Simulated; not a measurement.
# ZnAu3: a trial structure relaxed

Where does ZnAu3 go from the start given, structure reported for this formula (Cmce, No. 64)?

Program: an electronic-structure code. Level of theory: DFT PBE, scalar-relativistic, plane waves, PAW. These are calculated values, not measurements.

## Step 1: Starting point

Symmetry: Cmce, No. 64, orthorhombic system. Conventional cell: a = 16.650 Å, b = 5.585 Å, c = 5.594 Å, α = 90.00°, β = 90.00°, γ = 90.00°. Zn (site symmetry 2) is surrounded by 10 Au at 2.72 to 2.84 Å. Au (site symmetry 2) has 8 Au at 2.42 to 2.80 Å and 4 Zn at 2.74 Å as nearest neighbours. Around Au (site symmetry 2) lie 4 Au at 2.42 Å. Au (site symmetry m) is surrounded by 2 Zn at 2.72 Å and 5 Au at 2.87 to 3.00 Å.

As a file:

```
CELL_PARAMETERS angstrom
8.32500 -2.79250 0.00000
8.32500 2.79250 0.00000
0.00000 0.00000 5.59400
ATOMIC_POSITIONS crystal
Zn 0.36400 0.36400 0.00000
Zn 0.13600 0.13600 0.50000
Zn 0.63600 0.63600 0.00000
Zn 0.86400 0.86400 0.50000
Au 0.00000 0.50000 0.25000
Au 0.50000 0.00000 0.75000
Au 0.00000 0.50000 0.75000
Au 0.50000 0.00000 0.25000
Au 0.16600 0.16600 0.00000
Au 0.33400 0.33400 0.50000
Au 0.83400 0.83400 0.00000
Au 0.66600 0.66600 0.50000
Au 0.81000 0.19000 0.31000
Au 0.69000 0.31000 0.81000
Au 0.19000 0.81000 0.69000
Au 0.31000 0.69000 0.19000
```

(A quick probe on a coarse mesh, which set the mesh and smearing, is not shown.)

## Step 3: Coarse relaxation

File input.yaml:

```yaml
crystal:
  lattice:
    - [8.325, -2.7925, 0.0]
    - [8.325, 2.7925, 0.0]
    - [0.0, 0.0, 5.594]
  atoms:
    - { symbol: Zn, position: [0.364, 0.364, 0.0] }
    - { symbol: Zn, position: [0.136, 0.136, 0.5] }
    - { symbol: Zn, position: [0.636, 0.636, 0.0] }
    - { symbol: Zn, position: [0.864, 0.864, 0.5] }
    - { symbol: Au, position: [0.0, 0.5, 0.25] }
    - { symbol: Au, position: [0.5, 0.0, 0.75] }
    - { symbol: Au, position: [0.0, 0.5, 0.75] }
    - { symbol: Au, position: [0.5, 0.0, 0.25] }
    - { symbol: Au, position: [0.166, 0.166, 0.0] }
    - { symbol: Au, position: [0.334, 0.334, 0.5] }
    - { symbol: Au, position: [0.834, 0.834, 0.0] }
    - { symbol: Au, position: [0.666, 0.666, 0.5] }
    - { symbol: Au, position: [0.81, 0.19, 0.31] }
    - { symbol: Au, position: [0.69, 0.31, 0.81] }
    - { symbol: Au, position: [0.19, 0.81, 0.69] }
    - { symbol: Au, position: [0.31, 0.69, 0.19] }
basis:
  ecutwfc: 420
kpoints:
  mp_grid: { grid: [4, 4, 4] }
hamiltonian:
  xc: pbe
scf:
  occupations: { method: gaussian, width: 0.1 }
  lower_state_search: "off"
output:
  forces: true
  stress: true
  eigenvalues: true
relax:
  adjacent_minimum: "off"
  f_tol: 0.04
  max_steps: 70
  cell: { stress_tol: 0.4 }
```

Run with:

```bash
$ dft run input.yaml --threads 4 --pin off --max-ram 10240MiB --backend cpu --events-out ev --progress --plain --runs-dir out
```

Further runs follow: the relaxation.

What does the calculation give?

**Answer**, as computed:

Formation energies count from the elements, computed with the same settings in runs not shown here.

```
                          quantity                                                                       value
               cell (conventional)  a = 16.917 Å, b = 5.694 Å, c = 5.683 Å, α = 90.00°, β = 90.00°, γ = 90.00°
                       space group                                                               Cmce (No. 64)
                            volume                                                               17.11 Å³/atom
                   gap on the mesh                                                                none (metal)
formation energy from the elements                                                              -0.149 eV/atom
```

What this shows: The space group stayed Cmce, and from the first guess the volume went from 16.26 to 17.11 Å³/atom. With -0.15 eV/atom it lies under the elements, which doesn't yet make it stable against other compounds of them. Spin-orbit coupling is left out for Au.

Wall-clock times with 16 atoms in the input: PBE single point, 12 s; PBE cell relaxation (2 runs), 1.9 to 5.2 min each. They ran on 4 threads of Intel Xeon 6975P-C (Granite Rapids). The times give a sense of scale, and aren't a controlled comparison. The hosts were shared, so the times are rough. The program was a development build.
